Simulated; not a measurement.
# B6Pb: one candidate of a structure search

The task: take a trial cell of B6Pb to zero force and stress.

Method: DFT PBE, scalar-relativistic, plane waves, PAW.

## 1. The starting structure

The structure is cubic, space group F-43m (No. 216). The conventional cell has a = 6.324 Å, b = 6.324 Å, c = 6.324 Å, α = 90.00°, β = 90.00°, γ = 90.00°. Around B (site symmetry 2mm) lie 5 B at 1.62 to 2.29 Å and 2 Pb at 2.28 Å. Pb (site symmetry -43m) is surrounded by 12 B at 2.28 Å.

Coordinates:

```cif
data_structure
_symmetry_space_group_name_H-M 'F-43m'
_symmetry_Int_Tables_number 216
_cell_length_a 6.3244
_cell_length_b 6.3244
_cell_length_c 6.3244
_cell_angle_alpha 90.000
_cell_angle_beta 90.000
_cell_angle_gamma 90.000
_cell_volume 252.96
loop_
_atom_site_label
_atom_site_type_symbol
_atom_site_symmetry_multiplicity
_atom_site_Wyckoff_symbol
_atom_site_fract_x
_atom_site_fract_y
_atom_site_fract_z
_atom_site_occupancy
B1 B 24 g 0.43142 0.25000 0.25000 1
Pb1 Pb 4 b 0.50000 0.00000 0.00000 1
```

Recipe of the guess: random cell by space group and Wyckoff sites (F-43m, No. 216). Lengths come from tabulated atomic sizes and are only a guess.

## 2. Probe: one point on a coarse mesh

File input.yaml:

```yaml
crystal:
  lattice:
    - [0.0, 3.16219445, 3.16219445]
    - [3.16219445, 0.0, 3.16219445]
    - [3.16219445, 3.16219445, 0.0]
  atoms:
    - { symbol: B, position: [0.56857988, 0.93142012, 0.93142012] }
    - { symbol: B, position: [0.93142012, 0.56857988, 0.56857988] }
    - { symbol: B, position: [0.93142012, 0.56857988, 0.93142012] }
    - { symbol: B, position: [0.56857988, 0.93142012, 0.56857988] }
    - { symbol: B, position: [0.93142012, 0.93142012, 0.56857988] }
    - { symbol: B, position: [0.56857988, 0.56857988, 0.93142012] }
    - { symbol: Pb, position: [0.5, 0.5, 0.5] }
basis:
  ecutwfc: 420
kpoints:
  mp_grid: { grid: [6, 6, 6] }
hamiltonian:
  xc: pbe
scf:
  occupations: { method: gaussian, width: 0.1 }
  lower_state_search: "off"
output:
  forces: true
  stress: true
  eigenvalues: true
```

Started as:

```sh
> dft run input.yaml --threads 1 --pin off --max-ram 2560MiB --backend cpu --events-out ev --progress --plain --runs-dir out
```

Standard output (excerpt; [...] marks lines left out):

```text
[...]
SCF converged after 6 iterations
Free energy (F): -12824.812409 eV
[...]
E sigma→0 (E₀):  -12824.809044 eV
Entropy (-TS):   -0.006730 eV (-0.961 meV/atom)
Fermi energy:    12.339134 eV
[...]
--- Forces (eV/Å), atoms counted from 1 ---
  atom   1  B      3.31485427     0.00000000     0.00000000
  atom   2  B     -3.31485427    -0.00000000     0.00000000
  atom   3  B     -0.00000000     3.31485427    -0.00000000
  atom   4  B     -0.00000000    -3.31485427    -0.00000000
  atom   5  B     -0.00000000     0.00000000     3.31485427
  atom   6  B     -0.00000000    -0.00000000    -3.31485427
  atom   7  Pb     0.00000000    -0.00000000    -0.00000000
[...]
--- Stress (GPa, compression-positive) ---
       72.268270      -0.000000       0.000000
        0.000000      72.268270       0.000000
        0.000000       0.000000      72.268270
  P = ⅓ Tr σ = 72.2683 GPa (722.683 kbar)
--- Band table (eV; the first three rows and the last of 16) ---
  k-point 0: bands = ["-6.4017", "-6.4017", "-6.4017", "-6.3289", "-6.0960", "-6.0960", "1.0506", "3.4728", "3.4728", "3.4728", "5.7103", "5.7103", "5.7103", "11.4471", "11.9062", "11.9062", "11.9062", "12.7847", "12.7847", "17.6405", "17.6405", "17.6405", "19.3187"]
[...]
```

Run time: 3.3 s. Hardware: 1 thread of Intel Xeon at 2.70GHz, shared host; peak memory 0.32 GiB.

From the probe: pressure 72.3 GPa, largest force 3.31 eV/Å, gap on this mesh none (metal). A guess like this is first relaxed loosely on the coarse mesh.

## 3. Coarse relaxation

Changes to input.yaml since step 2:

```diff
@@ -26 +26,6 @@
   eigenvalues: true
+relax:
+  adjacent_minimum: "off"
+  f_tol: 0.04
+  max_steps: 70
+  cell: { stress_tol: 0.4 }
```

Started as:

```sh
> dft run input.yaml --threads 1 --pin off --max-ram 2560MiB --backend cpu --events-out ev --progress --plain --runs-dir out
```

Standard output:

```text
Warning: RAYON_NUM_THREADS=1 ignored (pool sized by the plan → 1); use --threads N
Engine: dft, x86_64-unknown-linux-gnu
Pseudopotentials: kind: paw
Pseudopotential: B, paw, valence charge 3, recommended cutoff 420 eV (normal), B.paw
Pseudopotential: Pb, paw, valence charge 14, recommended cutoff 420 eV (normal), Pb.paw
Functional definition: PBE
  parameter kappa = 0.804
  parameter beta = 0.06672455060314922
  exchange = pbe_x(kappa = kappa, mu = beta*pi^2/3)
  correlation = pbe_c(beta = beta)
Crystal: 7 atoms, lattice volume = 63.241 Å³
Basis set: ecut = 420 eV, 1243 PW (Γ), exchange–correlation on 60×60×60 points (8 copies of the dense FFT grid, shifted against one another)
Bands: 23, of which v1, the nominal top of the filled ones, is band 16 counted from 1 (15 counted from 0)
Symmetry: 24 space group operations
Space group: F-43m (ITA 216), of the structure as read, at distance tolerance 4.0e-5 Å
k-points: 16 of 216 (time reversal used)
Non-local potential: B, projectors of the file, l = 0: 2, l = 1: 2, l = 2: 1
Non-local potential: Pb, projectors of the file, l = 0: 2, l = 1: 2, l = 2: 2, l = 3: 2
PAW form: soft (Blöchl's): semilocal exchange-correlation on the pseudo side does not see the compensation charge
PAW one-centre angular grid: B, 110 points (default); XC on 64 Gauss nodes
PAW one-centre angular grid: Pb, 590 points (default); XC on 64 Gauss nodes
Initial density: superposition of atomic densities (neutral atoms: chi_scale 0, normalization atom), corrected by the library's trained network
Initial wavefunctions: pseudopotential atomic-orbital guess
Functional: x = pbe(κ = 0.804, μ = 0.2195149727645171), c = pbe(β = 0.06672455060314922)
SCF iter   1: F=—  HF=-12824.865767 eV  |F-HF|=—  |Δ(HF+E_count)|=         —  Δρ=1.53e-2  dr2=1.62e-1  ethr=1.77e-3  ⟨swp⟩=8.5  Hψ=2474  notcnv=0
preconditioner: auto → none  [insulator: Δε(μ)=0.176 eV  Ē_g=14.172 eV  σ=0.100 eV  W_gap=0.78  n_scr=14 (ndim 8)  ℏωp=26.4 eV  f_vac=0.004  D(μ)=1.37/eV (n_scr^D=8)  ε∞_Penn≈4.5]
SCF iter   2: F=—  HF=-12824.815601 eV  |F-HF|=—  |Δ(HF+E_count)|=   5.02e-2  Δρ=6.54e-3  dr2=1.81e-2  ethr=5.06e-4  ⟨swp⟩=2.3  Hψ=643  notcnv=0  defer=15
SCF iter   3: F=—  HF=-12824.812328 eV  |F-HF|=—  |Δ(HF+E_count)|=   3.27e-3  Δρ=1.20e-3  dr2=7.51e-4  ethr=5.65e-5  ⟨swp⟩=2.0  Hψ=550  notcnv=0  defer=15
SCF iter   4: F=—  HF=-12824.812367 eV  |F-HF|=—  |Δ(HF+E_count)|=   3.89e-5  Δρ=3.42e-4  dr2=3.15e-5  ethr=2.35e-6  ⟨swp⟩=2.6  Hψ=688  notcnv=0  defer=15
SCF iter   5: F=—  HF=-12824.812409 eV  |F-HF|=—  |Δ(HF+E_count)|=   4.24e-5  Δρ=4.10e-5  dr2=8.65e-7  ethr=9.84e-8  ⟨swp⟩=2.6  Hψ=630  notcnv=0  defer=15
SCF iter   6: F=-12824.812409 eV  HF=-12824.812409 eV  |F-HF|=4.25e-8  |Δ(HF+E_count)|=   3.39e-7  Δρ=9.21e-6  dr2=3.92e-8  ethr=3.13e-10  ⟨swp⟩=13.7  Hψ=2325  notcnv=0
SCF 1 converged in 6 iterations: F = -12824.812409 eV  dr2 = 3.92e-8
relax step   1: F+E_penalty+E_count = -12824.81240940 eV  Δ(F+E_penalty+E_count) = +0.000e0 eV  max|allowed force component| = 3.315e0 eV/Å  Δτ_max = 0.0000 Å  P = +72.268 GPa  Ω = 63.241 Å³  (6 SCF iters, dr2 threshold 1.00e-7 eV, accepted)
Crystal: 7 atoms, lattice volume = 73.118 Å³
Basis set: ecut = 420 eV, 1459 PW (Γ), exchange–correlation on 60×60×60 points (8 copies of the dense FFT grid, shifted against one another)
Initial density: handed on by an earlier stage of this run
Initial wavefunctions: those handed on with the density
SCF iter   1: F=—  HF=-12828.004486 eV  |F-HF|=—  |Δ(HF+E_count)|=         —  Δρ=2.61e-2  dr2=1.21e0  ethr=3.10e-3  ⟨swp⟩=9.1  Hψ=2267  notcnv=0
preconditioner: auto → LDOS  [metal: Δε(μ)=0.058 eV  Ē_g=13.508 eV  σ=0.100 eV  W_gap=0.32  n_scr=14 (ndim 8)  ℏωp=24.6 eV  f_vac=0.020  D(μ)=3.54/eV (n_scr^D=26)  β→1.0]
SCF iter   2: F=—  HF=-12827.646255 eV  |F-HF|=—  |Δ(HF+E_count)|=   3.58e-1  Δρ=1.44e-2  dr2=1.30e-1  ethr=3.10e-3  ⟨swp⟩=2.9  Hψ=746  notcnv=0  defer=21
preconditioner: auto → Kerker (q_TF=auto, 2.377 Å⁻¹)  [metal: Δε(μ)=0.079 eV  Ē_g=13.452 eV  σ=0.100 eV  W_gap=0.42  n_scr=14 (ndim 8)  ℏωp=24.6 eV  f_vac=0.009  D(μ)=2.27/eV (n_scr^D=14)  β→0.5]
SCF iter   3: F=—  HF=-12827.637418 eV  |F-HF|=—  |Δ(HF+E_count)|=   8.84e-3  Δρ=5.20e-3  dr2=1.58e-2  ethr=4.08e-4  ⟨swp⟩=2.4  Hψ=559  notcnv=0  defer=21
SCF iter   4: F=—  HF=-12827.637921 eV  |F-HF|=—  |Δ(HF+E_count)|=   5.02e-4  Δρ=7.03e-4  dr2=6.61e-4  ethr=4.93e-5  ⟨swp⟩=2.8  Hψ=589  notcnv=0  defer=21
SCF iter   5: F=—  HF=-12827.638056 eV  |F-HF|=—  |Δ(HF+E_count)|=   1.35e-4  Δρ=1.97e-4  dr2=5.49e-5  ethr=2.06e-6  ⟨swp⟩=2.1  Hψ=536  notcnv=0  defer=21
SCF iter   6: F=—  HF=-12827.638118 eV  |F-HF|=—  |Δ(HF+E_count)|=   6.17e-5  Δρ=6.57e-5  dr2=7.59e-6  ethr=1.71e-7  ⟨swp⟩=2.1  Hψ=530  notcnv=0  defer=21
SCF iter   7: F=-12827.638124 eV  HF=-12827.638124 eV  |F-HF|=1.01e-7  |Δ(HF+E_count)|=   6.50e-6  Δρ=1.42e-5  dr2=1.59e-7  ethr=2.19e-9  ⟨swp⟩=10.6  Hψ=2232  notcnv=0
SCF 2 converged in 7 iterations: F = -12827.638124 eV  dr2 = 1.59e-7
relax step   2: F+E_penalty+E_count = -12827.63812445 eV  Δ(F+E_penalty+E_count) = -2.826e0 eV  max|allowed force component| = 1.948e0 eV/Å  Δτ_max = 0.0257 Å  P = +37.091 GPa  Ω = 73.118 Å³  energy of the carried Pulay correction = -1.710e-2 eV  (7 SCF iters, dr2 threshold 7.00e-7 eV, accepted)
Crystal: 7 atoms, lattice volume = 83.815 Å³
Basis set: ecut = 420 eV, 1639 PW (Γ), exchange–correlation on 60×60×60 points (8 copies of the dense FFT grid, shifted against one another)
SCF iter   1: F=—  HF=-12829.611792 eV  |F-HF|=—  |Δ(HF+E_count)|=         —  Δρ=2.50e-2  dr2=1.38e0  ethr=3.10e-3  ⟨swp⟩=9.4  Hψ=2188  notcnv=0
preconditioner: auto → LDOS  [metal: Δε(μ)=0.094 eV  Ē_g=12.747 eV  σ=0.100 eV  W_gap=0.48  n_scr=14 (ndim 8)  ℏωp=22.9 eV  f_vac=0.023  D(μ)=2.68/eV (n_scr^D=14)  β→1.0]
SCF iter   2: F=—  HF=-12829.222731 eV  |F-HF|=—  |Δ(HF+E_count)|=   3.89e-1  Δρ=1.45e-2  dr2=1.89e-1  ethr=3.10e-3  ⟨swp⟩=3.0  Hψ=764  notcnv=0  defer=22
SCF iter   3: F=—  HF=-12829.196252 eV  |F-HF|=—  |Δ(HF+E_count)|=   2.65e-2  Δρ=3.65e-3  dr2=2.23e-2  ethr=5.89e-4  ⟨swp⟩=2.3  Hψ=590  notcnv=0  defer=22
SCF iter   4: F=—  HF=-12829.190656 eV  |F-HF|=—  |Δ(HF+E_count)|=   5.60e-3  Δρ=7.73e-4  dr2=1.13e-3  ethr=6.97e-5  ⟨swp⟩=2.1  Hψ=499  notcnv=0  defer=22
SCF iter   5: F=—  HF=-12829.190412 eV  |F-HF|=—  |Δ(HF+E_count)|=   2.44e-4  Δρ=9.07e-5  dr2=1.30e-5  ethr=3.53e-6  ⟨swp⟩=2.0  Hψ=502  notcnv=0  defer=22
SCF iter   6: F=—  HF=-12829.190396 eV  |F-HF|=—  |Δ(HF+E_count)|=   1.58e-5  Δρ=2.15e-5  dr2=6.11e-7  ethr=2.19e-9  ⟨swp⟩=10.6  Hψ=2546  notcnv=0
SCF iter   7: F=-12829.190396 eV  HF=-12829.190396 eV  |F-HF|=2.01e-8  |Δ(HF+E_count)|=   6.68e-8  Δρ=6.62e-6  dr2=2.88e-8  ethr=1.91e-9  ⟨swp⟩=3.8  Hψ=1538  notcnv=0
SCF 3 converged in 7 iterations: F = -12829.190396 eV  dr2 = 2.88e-8
relax step   3: F+E_penalty+E_count = -12829.19039638 eV  Δ(F+E_penalty+E_count) = -1.552e0 eV  max|allowed force component| = 3.333e-1 eV/Å  Δτ_max = 0.0135 Å  P = +15.080 GPa  Ω = 83.815 Å³  energy of the carried Pulay correction = -3.304e-2 eV  (7 SCF iters, dr2 threshold 7.00e-7 eV, accepted)
[... from here on, the SCF cycles and remarks between the steps are left out ...]
relax step   4: F+E_penalty+E_count = -12829.96424389 eV  Δ(F+E_penalty+E_count) = -7.738e-1 eV  max|allowed force component| = 2.814e-1 eV/Å  Δτ_max = 0.0448 Å  P = +7.300 GPa  Ω = 95.790 Å³  energy of the carried Pulay correction = -4.840e-2 eV  (6 SCF iters, dr2 threshold 7.00e-7 eV, accepted)
relax step   5: F+E_penalty+E_count = -12830.41895220 eV  Δ(F+E_penalty+E_count) = -4.547e-1 eV  max|allowed force component| = 6.555e-1 eV/Å  Δτ_max = 0.0638 Å  P = +4.630 GPa  Ω = 108.854 Å³  energy of the carried Pulay correction = -6.280e-2 eV  (7 SCF iters, dr2 threshold 7.00e-7 eV, accepted)
relax step   6: F+E_penalty+E_count = -12830.47570327 eV  Δ(F+E_penalty+E_count) = -5.675e-2 eV  max|allowed force component| = 3.791e-1 eV/Å  Δτ_max = 0.0057 Å  P = +1.575 GPa  Ω = 113.140 Å³  energy of the carried Pulay correction = -6.709e-2 eV  (6 SCF iters, dr2 threshold 7.00e-7 eV, accepted)
relax step   7: F+E_penalty+E_count = -12830.48651045 eV  Δ(F+E_penalty+E_count) = -1.081e-2 eV  max|allowed force component| = 1.768e-2 eV/Å  Δτ_max = 0.0055 Å  P = -0.066 GPa  Ω = 114.120 Å³  energy of the carried Pulay correction = -6.804e-2 eV  (5 SCF iters, dr2 threshold 7.00e-7 eV, accepted)
relax step   8: F+E_penalty+E_count = -12830.97264286 eV  Δ(F+E_penalty+E_count) = -4.861e-1 eV  max|allowed force component| = 3.515e-2 eV/Å  Δτ_max = 0.0000 Å  P = +3.685 GPa  Ω = 114.120 Å³  stress off target by 3.69e0 GPa  SCF on the basis re-selected at this cell (its energy is not comparable with the rows above)  (7 SCF iters)
relax step   9: F+E_penalty+E_count = -12831.07733153 eV  Δ(F+E_penalty+E_count) = -1.047e-1 eV  max|allowed force component| = 3.279e-2 eV/Å  Δτ_max = 0.0162 Å  P = +1.351 GPa  Ω = 121.455 Å³  energy of the carried Pulay correction = -8.054e-3 eV  (6 SCF iters, dr2 threshold 7.00e-7 eV, accepted)
relax step  10: F+E_penalty+E_count = -12831.09320586 eV  Δ(F+E_penalty+E_count) = -1.587e-2 eV  max|allowed force component| = 5.307e-2 eV/Å  Δτ_max = 0.0180 Å  P = -0.019 GPa  Ω = 128.742 Å³  energy of the carried Pulay correction = -1.946e-2 eV  (6 SCF iters, dr2 threshold 7.00e-7 eV, accepted)
relax step  11: F+E_penalty+E_count = -12831.09522084 eV  Δ(F+E_penalty+E_count) = -2.015e-3 eV  max|allowed force component| = 1.798e-3 eV/Å  Δτ_max = 0.0028 Å  P = -0.016 GPa  Ω = 127.975 Å³  energy of the carried Pulay correction = -1.808e-2 eV  (5 SCF iters, dr2 threshold 1.76e-7 eV, accepted)
iter 1 solved again at ethr=1.14e-6 eV; its pass at ethr=3.10e-3 eV (dr2=3.64e-4 eV) is discarded
SCF iter   1: F=—  HF=-12831.113439 eV  |F-HF|=—  |Δ(HF+E_count)|=         —  Δρ=2.85e-4  dr2=1.39e-5  ethr=1.14e-6  ⟨swp⟩=3.3  Hψ=2941  notcnv=0
preconditioner: auto → Kerker (q_TF=auto, 2.166 Å⁻¹)  [metal: Δε(μ)=0.082 eV  Ē_g=11.542 eV  σ=0.100 eV  W_gap=0.41  n_scr=14 (ndim 8)  ℏωp=18.6 eV  f_vac=0.061  D(μ)=0.74/eV (n_scr^D=0)]
SCF iter   2: F=—  HF=-12831.113516 eV  |F-HF|=—  |Δ(HF+E_count)|=   7.78e-5  Δρ=1.51e-4  dr2=3.48e-6  ethr=4.35e-8  ⟨swp⟩=2.1  Hψ=593  notcnv=0
SCF iter   3: F=—  HF=-12831.113544 eV  |F-HF|=—  |Δ(HF+E_count)|=   2.73e-5  Δρ=1.55e-5  dr2=8.51e-8  ethr=1.09e-8  ⟨swp⟩=2.0  Hψ=545  notcnv=0
SCF iter   4: F=—  HF=-12831.113544 eV  |F-HF|=—  |Δ(HF+E_count)|=   2.49e-7  Δρ=1.51e-6  dr2=6.79e-9  ethr=2.66e-10  ⟨swp⟩=2.0  Hψ=534  notcnv=0
SCF iter   5: F=-12831.113544 eV  HF=-12831.113544 eV  |F-HF|=1.21e-9  |Δ(HF+E_count)|=   3.16e-9  Δρ=4.98e-7  dr2=1.08e-9  ethr=1.40e-11  ⟨swp⟩=5.9  Hψ=1508  notcnv=0
SCF 12 converged in 5 iterations: F = -12831.113544 eV  dr2 = 1.08e-9
relax step  12: F+E_penalty+E_count = -12831.11354384 eV  Δ(F+E_penalty+E_count) = -1.832e-2 eV  max|allowed force component| = 6.971e-3 eV/Å  Δτ_max = 0.0000 Å  P = -0.028 GPa  Ω = 127.975 Å³  stress off target by 2.82e-2 GPa  SCF on the basis re-selected at this cell (its energy is not comparable with the rows above)  (5 SCF iters)
basis re-selected at this cell: Δ(F+E_penalty+E_count) = -1.832e-2 eV, ΔP = -0.012 GPa vs the last step (what re-selecting the basis moved, of the pressure what is left beyond the Pulay correction that the steps carried, after the strain that the cell walked since its last selection, with what the two solves' SCF thresholds leave and, on support functions, any second-order correction that the steps lacked; it is no measure of the basis error at this ecutwfc). This SCF's stress stands 2.82e-2 GPa from its target on what of the cell is left free (relax.cell.stress_tol is 4.00e-1 GPa) and its largest allowed force component is 6.97e-3 eV/Å (relax.f_tol is 4.00e-2 eV/Å): within both
SCF converged after 5 iterations
Free energy (F): -12831.113544 eV
Harris-Foulkes:  -12831.113544 eV  (|F-HF|=1.21e-9)
Internal energy: -12831.109830 eV  (E = F + TS)
E sigma→0 (E₀):  -12831.111687 eV
Entropy (-TS):   -0.003714 eV (-0.531 meV/atom)
Fermi energy:    3.465834 eV
--- Per-component energies (eV) ---
  E_band       = -168.744194
  E_kinetic    = 558.295699
  E_local      = -2066.508213  (includes V_loc(G=0)·N_el)
  E_nonlocal   = 426.028431
  E_hartree    = 804.316792
  E_xc         = -404.668819
  E_vxc        = -348.981750  (∫ρ·V_xc dr)
  E_paw        = -10874.364953  (= ΣΔE_a)
  E_vpaw       = -346.210876  (= ΣTr[D̂ρ^β])
  E_aug_tail   = 0.000037  (compensation charges beyond the density's cutoff)
  E_ewald      = -1274.208804
  E_smearing   = -0.003714  (= −TS)
  E_closure    = -0.000000  (closes the sum)
  Σ components = -12831.113544   (vs F -12831.113544, Δ=0.00e0)
--- Forces (eV/Å), atoms counted from 1 ---
  atom   1  B     -0.00697146     0.00000000     0.00000000
  atom   2  B      0.00697146     0.00000000     0.00000000
  atom   3  B     -0.00000000    -0.00697146     0.00000000
  atom   4  B      0.00000000     0.00697146     0.00000000
  atom   5  B     -0.00000000     0.00000000    -0.00697146
  atom   6  B      0.00000000     0.00000000     0.00697146
  atom   7  Pb    -0.00000000    -0.00000000    -0.00000000
  max |Σ_I F_I| component: 3.56e-16 eV/Å
--- Stress (GPa, compression-positive) ---
       -0.028168       0.000000       0.000000
        0.000000      -0.028168       0.000000
        0.000000      -0.000000      -0.028168
  P = ⅓ Tr σ = -0.0282 GPa (-0.282 kbar)
--- Band table (eV; the first three rows and the last of 16) ---
  k-point 0: bands = ["-13.1030", "-13.1030", "-13.1030", "-13.0784", "-13.0784", "-11.5260", "-4.7310", "-3.8574", "-3.8574", "-3.8574", "0.1230", "0.1230", "0.1230", "1.9157", "3.2858", "3.2858", "4.4303", "4.4303", "4.4303", "7.6989", "7.6989", "7.6989", "8.8834"]
  k-point 1: bands = ["-13.1079", "-13.1023", "-13.1023", "-13.0784", "-13.0784", "-11.4980", "-5.1167", "-3.8900", "-3.8900", "-3.4523", "0.0659", "0.2324", "0.2324", "2.1409", "3.0864", "3.0864", "4.1031", "4.7247", "4.7247", "7.2699", "7.2699", "7.6743", "8.9225"]
  k-point 2: bands = ["-13.1173", "-13.1011", "-13.1011", "-13.0783", "-13.0783", "-11.4405", "-5.5683", "-3.9516", "-3.9516", "-3.0191", "0.3073", "0.4483", "0.4483", "2.1870", "2.8847", "2.8847", "3.4550", "5.0897", "5.0897", "6.6114", "6.6114", "8.1472", "9.0052"]
  k-point 15: bands = ["-13.1292", "-13.0994", "-13.0978", "-13.0797", "-13.0772", "-11.3728", "-5.8679", "-4.2110", "-4.1592", "-2.2265", "0.0783", "0.8570", "1.0984", "1.8278", "2.0594", "3.2026", "3.6730", "4.6306", "4.9981", "6.8942", "6.9428", "7.8016", "8.6811"]
--- Relaxed structure (10 steps of the walk, 10 accepted, 2 SCFs on fresh bases) ---
  F+E_penalty+E_count = -12831.11354384 eV   max|allowed force component| = 6.971e-3 eV/Å   (the final SCF, on the basis selected at the relaxed cell)
  cell:  # Å, volume = 127.9754 Å³
    - [1.1093649744847445e-34, 3.9997434434549763, 3.9997434434549763]
    - [3.9997434434549763, 2.265510895573557e-33, 3.9997434434549763]
    - [3.9997434434549763, 3.9997434434549763, 3.144461571168697e-33]
  atoms:
    - { symbol: B, position: [0.5969518491716195, 0.9030481508283805, 0.9030481508283805] }
    - { symbol: B, position: [0.9030481508283805, 0.5969518491716195, 0.5969518491716195] }
    - { symbol: B, position: [0.9030481508283805, 0.5969518491716195, 0.9030481508283805] }
    - { symbol: B, position: [0.5969518491716195, 0.9030481508283805, 0.5969518491716195] }
    - { symbol: B, position: [0.9030481508283805, 0.9030481508283805, 0.5969518491716195] }
    - { symbol: B, position: [0.5969518491716195, 0.5969518491716195, 0.9030481508283805] }
    - { symbol: Pb, position: [0.5, 0.5, 0.5] }
```

Wall time 42 s (1 thread of Intel Xeon at 2.70GHz, shared host); peak memory 0.4 GiB.

Relaxation path:

```csv
step,energy from step 1 (eV/cell),largest force component (eV/Å),pressure (GPa),volume (Å³)
1,0.0000,3.3149,72.27,63.24
2,-2.8257,1.9478,37.09,73.12
3,-4.3780,0.3333,15.08,83.82
4,-5.1518,0.2814,7.30,95.79
5,-5.6065,0.6555,4.63,108.85
6,-5.6633,0.3791,1.58,113.14
7,-5.6741,0.0177,-0.07,114.12
8,-6.1602,0.0352,3.69,114.12
9,-6.2649,0.0328,1.35,121.45
10,-6.2808,0.0531,-0.02,128.74
11,-6.2828,0.0018,-0.02,127.98
12,-6.3011,0.0070,-0.03,127.98
```

Step 1 is the start. Steps 8, 12 each repeat the geometry before them on a plane-wave basis chosen anew, so the energy can jump there without any move.

Lengths and angles in the start's conventional setting:

|  | before | after | change |
| --- | --- | --- | --- |
| a (Å) | 6.324 | 7.999 | +26.5 % |
| b (Å) | 6.324 | 7.999 | +26.5 % |
| c (Å) | 6.324 | 7.999 | +26.5 % |
| volume (Å³/atom) | 9.03 | 18.28 | +102.4 % |
| shortest distance (Å) | 1.623 | 1.731 | +6.7 % |
| space group (0.01 Å) | F-43m | F-43m | same |

The run keeps the 24 symmetry operations of the start, so it could not have lowered the symmetry.

[end of part 1 of 2]
